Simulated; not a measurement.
# NaTiPt3: one candidate of a structure search, part 2 of 2

The task: take a trial cell of NaTiPt3 to zero force and stress.

DFT PBE, scalar-relativistic, plane waves, PAW.

### Step 4. Spin check on a coarse mesh

Input file input.yaml:

```yaml
crystal:
  lattice:
    - [4.7677595495, 0.0, 0.0]
    - [0.0, 4.7677595495, 0.0]
    - [0.0, 0.0, 4.7677595495]
  atoms:
    - { symbol: Na, position: [0.0, 0.0, 0.0] }
    - { symbol: Ti, position: [0.5, 0.5, 0.5], spin: 1.0 }
    - { symbol: Pt, position: [0.0, 0.5, 0.5] }
    - { symbol: Pt, position: [0.5, 0.0, 0.5] }
    - { symbol: Pt, position: [0.5, 0.5, 0.0] }
basis:
  ecutwfc: 420
kpoints:
  mp_grid: { grid: [4, 4, 4] }
hamiltonian:
  xc: pbe
scf:
  occupations: { method: gaussian, width: 0.1 }
  lower_state_search: "off"
output:
  forces: true
  stress: true
  eigenvalues: true
  populations: true
magnetization:
  spin_polarized: true
```

Launch:

```console
$ dft run input.yaml --threads 1 --pin off --max-ram 2048MiB --backend cpu --events-out ev --progress --plain --runs-dir out
```

The log of the run (excerpt; [...] marks lines left out):

```text
[...]
SCF converged after 16 iterations
Magnetization: 0.0000 μB (37.5000 up, 37.5000 down)
Absolute magnetization: 0.0000 μB (∫|ρ↑−ρ↓|, with the PAW one-centre terms)
Spin contamination: 0.0000 ħ² per cell (⟨S²⟩ above its minimum at these occupations)
Per-site moments (μB) at R_I (Å): [(1.9384222951814295e-7, 1.3906674822638274), (6.617569706114995e-8, 0.983350407084375), (5.1449691349744715e-6, 0.983350407084375), (5.144969134400998e-6, 0.983350407084375), (5.144969135211449e-6, 0.983350407084375)]
Free energy (F): -41554.044574 eV
[...]
E sigma→0 (E₀):  -41554.033255 eV
Entropy (-TS):   -0.022639 eV (-4.528 meV/atom)
Fermi energy:    11.186630 eV
[...]
--- Forces (eV/Å), atoms counted from 1 ---
  atom   1  Na     0.00000000     0.00000000     0.00000000
  atom   2  Ti     0.00000000     0.00000000     0.00000000
  atom   3  Pt     0.00000000    -0.00000000    -0.00000000
  atom   4  Pt     0.00000000    -0.00000000    -0.00000000
  atom   5  Pt     0.00000000     0.00000000     0.00000000
[...]
--- Stress (GPa, compression-positive) ---
        0.108129       0.000000       0.000000
        0.000000       0.108129       0.000000
        0.000000       0.000000       0.108129
  P = ⅓ Tr σ = 0.1081 GPa (1.081 kbar)
--- Band table (eV; the first three rows and the last of 20) ---
[...]
--- Löwdin populations: 5 sites ---
  site symbol       q [e]    m [muB]
     0     Na      8.5454    -0.0000
     1     Ti     11.7323     0.0000
     2     Pt     18.1315     0.0000
     3     Pt     18.1315     0.0000
     4     Pt     18.1315     0.0000
  spilling = 0.004370 (of n_electrons = 75.000000)
```

It took 8.6 s on 1 thread of Arm Neoverse V2, shared host; peak memory 0.4 GiB.

Site by site:

```
atom  Löwdin electrons
 Na1              8.55
 Ti2             11.73
 Pt3             18.13
 Pt4             18.13
 Pt5             18.13
```

The Löwdin counts miss 0.33 of the 75 electrons, which the atomic orbitals do not span, so they are no charges.

The same cell is solved with trial moments on Ti. The largest site moment that stays is 0.00 μB and the cell's total 0.00 μB. The workflow keeps spin only above 0.25 μB on a site, so the next run goes without spin.

### Step 5. Full relaxation

The end of the coarse run is made exact in the group found at a tolerance of 0.06 Å and reduced to its primitive cell.

Input file input.yaml:

```yaml
crystal:
  lattice:
    - [4.7677595495, 0.0, 0.0]
    - [0.0, 4.7677595495, 0.0]
    - [0.0, 0.0, 4.7677595495]
  atoms:
    - { symbol: Na, position: [0.0, 0.0, 0.0] }
    - { symbol: Ti, position: [0.5, 0.5, 0.5] }
    - { symbol: Pt, position: [0.0, 0.5, 0.5] }
    - { symbol: Pt, position: [0.5, 0.0, 0.5] }
    - { symbol: Pt, position: [0.5, 0.5, 0.0] }
basis:
  ecutwfc: 420
kpoints:
  mp_grid: { grid: [8, 8, 8] }
hamiltonian:
  xc: pbe
scf:
  occupations: { method: gaussian, width: 0.1 }
output:
  forces: true
  stress: true
  eigenvalues: true
relax:
  adjacent_minimum: "off"
  f_tol: 0.01
  max_steps: 80
  cell: { stress_tol: 0.05 }
```

Launch:

```console
$ dft run input.yaml --threads 1 --pin off --max-ram 2048MiB --backend cpu --events-out ev --progress --plain --runs-dir out
```

The log of the run (excerpt; [...] marks lines left out):

```text
Warning: RAYON_NUM_THREADS=1 ignored (pool sized by the plan → 1); use --threads N
[...]
[... 5 set-up lines as earlier in the session ...]
[...]
Crystal: 5 atoms, lattice volume = 108.378 Å³
Basis set: ecut = 420 eV, 2103 PW (Γ), exchange–correlation on 64×64×64 points (8 copies of the dense FFT grid, shifted against one another)
Bands: 45, of which v1, the nominal top of the filled ones, is band 38 counted from 1 (37 counted from 0)
[... 1 set-up line as earlier in the session ...]
Space group: Pm-3m (ITA 221), of the structure as read, at distance tolerance 4.8e-5 Å
k-points: 35 of 512
[...]
       -0.000000      -0.000481       0.000000
       -0.000000       0.000000      -0.000481
  P = ⅓ Tr σ = -0.0005 GPa (-0.005 kbar)
--- Band table (eV; the first three rows and the last of 35) ---
[...]
--- Relaxed structure (2 steps of the walk, 2 accepted, 1 SCFs on fresh bases) ---
  F+E_penalty+E_count = -41554.13116174 eV   max|allowed force component| = 1.383e-28 eV/Å   (the final SCF, on the basis selected at the relaxed cell)
  cell:  # Å, volume = 108.2775 Å³
    - [4.766278598812847, -1.6049416203226965e-35, -1.6049416203226965e-35]
    - [0.0, 4.766278598812847, 0.0]
    - [0.0, 0.0, 4.766278598812847]
  atoms:
    - { symbol: Na, position: [9.46754604608985e-38, 4.602279327960342e-39, -2.2353928164378808e-38] }
    - { symbol: Ti, position: [0.49999999999999994, 0.49999999999999994, 0.49999999999999994] }
    - { symbol: Pt, position: [-1.05194956067665e-38, 0.49999999999999994, 0.49999999999999994] }
    - { symbol: Pt, position: [0.49999999999999994, -8.54709018049779e-39, 0.49999999999999994] }
    - { symbol: Pt, position: [0.49999999999999994, 0.49999999999999994, 6.574684754230354e-40] }
```

It took 21 s on 1 thread of Arm Neoverse V2, shared host; peak memory 0.45 GiB.

Relaxation path:

```csv
step,E - E(step 1) (eV/cell),largest force component (eV/Å),pressure (GPa),volume (Å³)
1,0.0000,0.0000,-0.08,108.38
2,0.0000,0.0000,0.00,108.28
3,0.0000,0.0000,0.00,108.28
```

Step 1 is the start. Step 3 repeats the geometry before it on a plane-wave basis chosen anew for that cell, so its energy need not be comparable with the rows above.

|  | before | after | change |
| --- | --- | --- | --- |
| a (Å) | 4.768 | 4.766 | 0.0 % |
| b (Å) | 4.768 | 4.766 | 0.0 % |
| c (Å) | 4.768 | 4.766 | 0.0 % |
| volume (Å³/atom) | 21.68 | 21.66 | -0.1 % |
| shortest distance (Å) | 2.384 | 2.383 | 0.0 % |
| space group (0.01 Å) | Pm-3m | Pm-3m | same |

Forces and stress were held to the start's 48 operations: a distortion of lower symmetry was not tested.

### Step 6. Summary of results

This closing draws on all 2 parts. Changes of volume or cell count from the first structure of part 1.

| quantity | value |
| --- | --- |
| symmetry at the end (tolerance 0.05 Å) | space group Pm-3m (No. 221) |
| conventional cell | a = 4.766 Å, b = 4.766 Å, c = 4.766 Å, α = 90.00°, β = 90.00°, γ = 90.00° |
| volume | 21.66 Å³/atom |
| energy over the elements | +0.20 eV/atom |
| gap on the mesh | none (metal) |

In words: The space group Pm-3m (No. 221) is kept, and the volume per atom grows by 34.2 % from the first guess. With a positive formation energy it can't be a ground state. No finished test with a distortion of lower symmetry is shown, so the end may be a saddle point. The runs treat Pt without spin-orbit coupling. Other magnetic orders were not searched.
